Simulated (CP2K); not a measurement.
# CHClFGeN (SMILES N#[C][GeH]([F])[Cl]) at PBE/DZVP-MOLOPT-SR-GTH (core potential)

Aim: the energy change on altering one bond length of CHClFGeN at PBE/DZVP-MOLOPT-SR-GTH (core potential), from 2 runs. 

The calculation is run with CP2K 2026.2.

5 further runs of the same task are left out: 4 that didn't finish, 1 set aside as unsound or not needed. Runs told in other sessions of the task aren't counted.

**1. The molecule**

CHClFGeN: 6 atoms, total charge 0, spin state singlet. SMILES: `N#[C][GeH]([F])[Cl]`. The coordinates come from a PBE0-D4/def2-TZVP relaxation.

Bond lengths: N1–C2 1.151 Å, C2–Ge3 1.913 Å, Ge3–F4 1.718 Å, Ge3–Cl5 2.113 Å, Ge3–H6 1.520 Å. Angles: N1–C2–Ge3 178.0°, C2–Ge3–F4 105.5°, C2–Ge3–Cl5 108.2°, F4–Ge3–Cl5 107.8°, C2–Ge3–H6 113.0°, F4–Ge3–H6 109.5°, Cl5–Ge3–H6 112.5°.

**2. A single-point energy at PBE/DZVP-MOLOPT-SR-GTH (core potential)**

Contents of molecule.inp:

```
&GLOBAL
    PROJECT_NAME molecule
    RUN_TYPE ENERGY
    PRINT_LEVEL MEDIUM
&END GLOBAL
&FORCE_EVAL
    METHOD QUICKSTEP
    &DFT
        BASIS_SET_FILE_NAME BASIS_MOLOPT
        POTENTIAL_FILE_NAME GTH_POTENTIALS
        &QS
            METHOD GPW
            EPS_DEFAULT 1.0E-10
        &END QS
        &MGRID
            CUTOFF 400
            REL_CUTOFF 50
            NGRIDS 4
        &END MGRID
        &POISSON
            PERIODIC NONE
            POISSON_SOLVER MULTIPOLE
        &END POISSON
        &SCF
            SCF_GUESS ATOMIC
            EPS_SCF 1.0E-06
            MAX_SCF 80
            ADDED_MOS 5
            &DIAGONALIZATION
                ALGORITHM STANDARD
            &END DIAGONALIZATION
            &MIXING
                METHOD BROYDEN_MIXING
                ALPHA 0.2
                NBUFFER 8
            &END MIXING
        &END SCF
        &XC
            &XC_FUNCTIONAL PBE
            &END XC_FUNCTIONAL
        &END XC
        &PRINT
            &MOMENTS
                PERIODIC F
                REFERENCE COM
                MAX_MOMENT 1
            &END MOMENTS
            &MO ON
                ENERGIES T
                OCCUPATION_NUMBERS T
                NDIGITS 6
                &EACH
                    QS_SCF 0
                &END EACH
                ADD_LAST NUMERIC
            &END MO
            &HIRSHFELD OFF
            &END HIRSHFELD
        &END PRINT
    &END DFT
    &SUBSYS
        &CELL
            ABC 9.9 11 9.9
            PERIODIC NONE
        &END CELL
        &COORD
            N      3.483550     3.522450     4.954750
            C      3.976450     4.562150     4.964150
            Ge     4.757550     6.307350     5.031750
            F      6.416450     6.083250     4.647450
            Cl     3.892850     7.477550     3.500150
            H      4.637750     6.959850     6.399850
        &END COORD
        &KIND N
            BASIS_SET DZVP-MOLOPT-SR-GTH-q5
            POTENTIAL GTH-PBE-q5
        &END KIND
        &KIND C
            BASIS_SET DZVP-MOLOPT-SR-GTH-q4
            POTENTIAL GTH-PBE-q4
        &END KIND
        &KIND Ge
            BASIS_SET DZVP-MOLOPT-SR-GTH-q4
            POTENTIAL GTH-PBE-q4
        &END KIND
        &KIND F
            BASIS_SET DZVP-MOLOPT-SR-GTH-q7
            POTENTIAL GTH-PBE-q7
        &END KIND
        &KIND Cl
            BASIS_SET DZVP-MOLOPT-SR-GTH-q7
            POTENTIAL GTH-PBE-q7
        &END KIND
        &KIND H
            BASIS_SET DZVP-MOLOPT-SR-GTH-q1
            POTENTIAL GTH-PBE-q1
        &END KIND
    &END SUBSYS
&END FORCE_EVAL
```

Started as:

```console
OMP_NUM_THREADS=1 cp2k.psmp -i molecule.inp > molecule.out 2>&1
```

Standard output:

```text
CP2K| version string:                                       CP2K version 2026.2
[...]
 GLOBAL| Method name                                                        CP2K
[...]
 GLOBAL| Run type                                                         ENERGY
[...]
 DFT| Spin restricted Kohn-Sham (RKS) calculation                            RKS
 DFT| Multiplicity                                                             1
[...]
 DFT| Charge                                                                   0
[...]
 FUNCTIONAL| PBE:
 QS| Method:                                                                 GPW
[...]
 QS| Density cutoff [a.u.]:                                                200.0
[...]
 QS| Relative density cutoff [a.u.]:                                        25.0
[...]
                             - Atoms:                                          6
[...]
                             - Spherical basis functions:                     70
[...]
 Number of electrons:                                                         28
[...]
     1 NoMix/Diag. 0.20E+00    1.0     1.00265417       -58.9343536237 -5.89E+01
[...]
    23 Broy./Diag. 0.20E+00    1.3     0.00000083       -59.3670120073  1.21E-06
  *** SCF run converged in    23 steps ***
[...]
  Overlap energy of the core charge distribution:               0.00000897907008
  Self energy of the core charge distribution:               -145.98066544581627
  Core Hamiltonian energy:                                     39.60618306512840
  Hartree energy:                                              60.27800484108123
  Exchange-correlation energy:                                -13.27054344677773
  Total energy:                                               -59.36701200731429
[...]
                     Mulliken Population Analysis
 #  Atom  Element  Kind  Atomic population                           Net charge
       1     N        1          5.426292                             -0.426292
       2     C        2          3.817891                              0.182109
       3     Ge       3          3.223694                              0.776306
       4     F        4          7.413937                             -0.413937
       5     Cl       5          7.207211                             -0.207211
       6     H        6          0.910974                              0.089026
 # Total charge                             28.000000                  0.000000
[...]
  Dipole moment [Debye]
    X= -0.1326008E+00 Y=  0.2633822E+01 Z=  0.1642362E+01  Total=      3.1067595
 ENERGY| Total FORCE_EVAL ( QS ) energy [hartree]            -59.367012007314294
[...]
```

It took 30 s on 1 thread of Arm Neoverse V2, shared host; peak memory 1.4 GiB.

**3. The distorted shape, same level**

Contents of job.inp:

```
&FORCE_EVAL
  METHOD Quickstep
  &DFT
    BASIS_SET_FILE_NAME BASIS_MOLOPT
    POTENTIAL_FILE_NAME GTH_POTENTIALS
    CHARGE 0
    MULTIPLICITY 1
    &QS
      METHOD GPW
      EPS_DEFAULT 1.0E-10
    &END
    &MGRID
      CUTOFF 400
      REL_CUTOFF 50
      NGRIDS 4
    &END
    &POISSON
      PERIODIC NONE
      POISSON_SOLVER MULTIPOLE
    &END
    &SCF
      SCF_GUESS ATOMIC
      EPS_SCF 1.0E-06
      MAX_SCF 50
      &OT ON
        MINIMIZER CG
        PRECONDITIONER FULL_ALL
      &END
      &OUTER_SCF
        EPS_SCF 1.0E-06
        MAX_SCF 10
      &END
    &END
    &XC
      &XC_FUNCTIONAL PBE
      &END
    &END
    &PRINT
      &MOMENTS
        PERIODIC F
        REFERENCE COM
        MAX_MOMENT 1
      &END
      &MO_CUBES
        NLUMO 1
        NHOMO -1
        WRITE_CUBE F
      &END
      &HIRSHFELD OFF
      &END
    &END
  &END
  &SUBSYS
    &CELL
      ABC [angstrom] 11.3 11 9.9
      PERIODIC NONE
    &END
    &COORD
      UNIT bohr
      N     -4.4673031    -4.0208137     0.6389807
      C     -3.5358571    -2.0560655     0.6567441
      Ge    -2.0597920     1.2418845     0.7844896
      F      3.5829207     0.4796125    -0.5226982
      Cl    -3.6938382     3.4532421    -2.1098150
      H     -2.2861812     2.4749308     3.3698239
    &END
    &TOPOLOGY
      &CENTER_COORDINATES
      &END
    &END
    &KIND N
      BASIS_SET DZVP-MOLOPT-SR-GTH-q5
      POTENTIAL GTH-PBE-q5
    &END
    &KIND C
      BASIS_SET DZVP-MOLOPT-SR-GTH-q4
      POTENTIAL GTH-PBE-q4
    &END
    &KIND Ge
      BASIS_SET DZVP-MOLOPT-SR-GTH-q4
      POTENTIAL GTH-PBE-q4
    &END
    &KIND F
      BASIS_SET DZVP-MOLOPT-SR-GTH-q7
      POTENTIAL GTH-PBE-q7
    &END
    &KIND Cl
      BASIS_SET DZVP-MOLOPT-SR-GTH-q7
      POTENTIAL GTH-PBE-q7
    &END
    &KIND H
      BASIS_SET DZVP-MOLOPT-SR-GTH-q1
      POTENTIAL GTH-PBE-q1
    &END
  &END
&END
&GLOBAL
  PROJECT job
  RUN_TYPE ENERGY
  PRINT_LEVEL MEDIUM
&END
```

Started as:

```console
OMP_NUM_THREADS=1 cp2k.psmp job.inp > job.out
```

Standard output:

```text
CP2K| version string:                                       CP2K version 2026.2
[...]
 GLOBAL| Method name                                                        CP2K
[...]
 GLOBAL| Run type                                                         ENERGY
[...]
 DFT| Spin restricted Kohn-Sham (RKS) calculation                            RKS
 DFT| Multiplicity                                                             1
[...]
 DFT| Charge                                                                   0
[...]
 FUNCTIONAL| PBE:
 QS| Method:                                                                 GPW
[...]
 QS| Density cutoff [a.u.]:                                                200.0
[...]
 QS| Relative density cutoff [a.u.]:                                        25.0
[...]
                             - Atoms:                                          6
[...]
                             - Spherical basis functions:                     70
[...]
 Number of electrons:                                                         28
[...]
     1 OT CG       0.15E+00    1.3     0.16886776       -57.4119450024 -5.74E+01
[...]
    40 OT CG       0.11E+00    1.4     0.00000075       -59.2226414173 -5.51E-11
  *** SCF run converged in    40 steps ***
[...]
  Overlap energy of the core charge distribution:               0.00000877671149
  Self energy of the core charge distribution:               -145.98066544581627
  Core Hamiltonian energy:                                     39.17995075447690
  Hartree energy:                                              60.68333568235008
  Exchange-correlation energy:                                -13.10527118498756
  Total energy:                                               -59.22264141726537
[...]
                     Mulliken Population Analysis
 #  Atom  Element  Kind  Atomic population                           Net charge
       1     N        1          5.379008                             -0.379008
       2     C        2          3.823059                              0.176941
       3     Ge       3          3.321237                              0.678763
       4     F        4          7.453019                             -0.453019
       5     Cl       5          7.125552                             -0.125552
       6     H        6          0.898126                              0.101874
 # Total charge                             28.000000                 -0.000000
[...]
  Dipole moment [Debye]
    X= -0.4748345E+01 Y=  0.3113736E+01 Z=  0.2207934E+01  Total=      6.0923805
[...]
 HOMO - LUMO gap [eV] :    0.474633
 ENERGY| Total FORCE_EVAL ( QS ) energy [hartree]            -59.222641417265372
[...]
```

It took 89 s on 1 thread of Arm Neoverse V2, shared host; peak memory 0.88 GiB.

**4. What came out**

At PBE/DZVP-MOLOPT-SR-GTH (core potential):

| quantity | value |
| --- | --- |
| first shape: total energy | -59.36701 Eh |
| first shape: dipole moment | 3.11 D |
| first shape: HOMO energy | -8.41 eV |
| first shape: LUMO energy | -2.30 eV |
| first shape: HOMO–LUMO gap | 6.11 eV |
| distorted shape: total energy | -59.22264 Eh |
| distorted shape: dipole moment | 6.09 D |
| distorted shape: HOMO energy | -6.52 eV |
| distorted shape: LUMO energy | -6.04 eV |
| distorted shape: HOMO–LUMO gap | 0.47 eV |
| energy change with the Ge3–F4 bond stretched from 1.718 to 3.092 Å | 3.929 eV |

One bond (distorted shape) is far stretched, which a spin-restricted single reference describes badly; a broken-symmetry solution may lie lower. With the Ge3–F4 bond stretched from 1.718 to 3.092 Å the energy rises by 3.93 eV (379 kJ/mol). The first shape isn't relaxed at this level, so the change isn't measured from a minimum. A restricted reference can't describe the breaking bond well at this length.
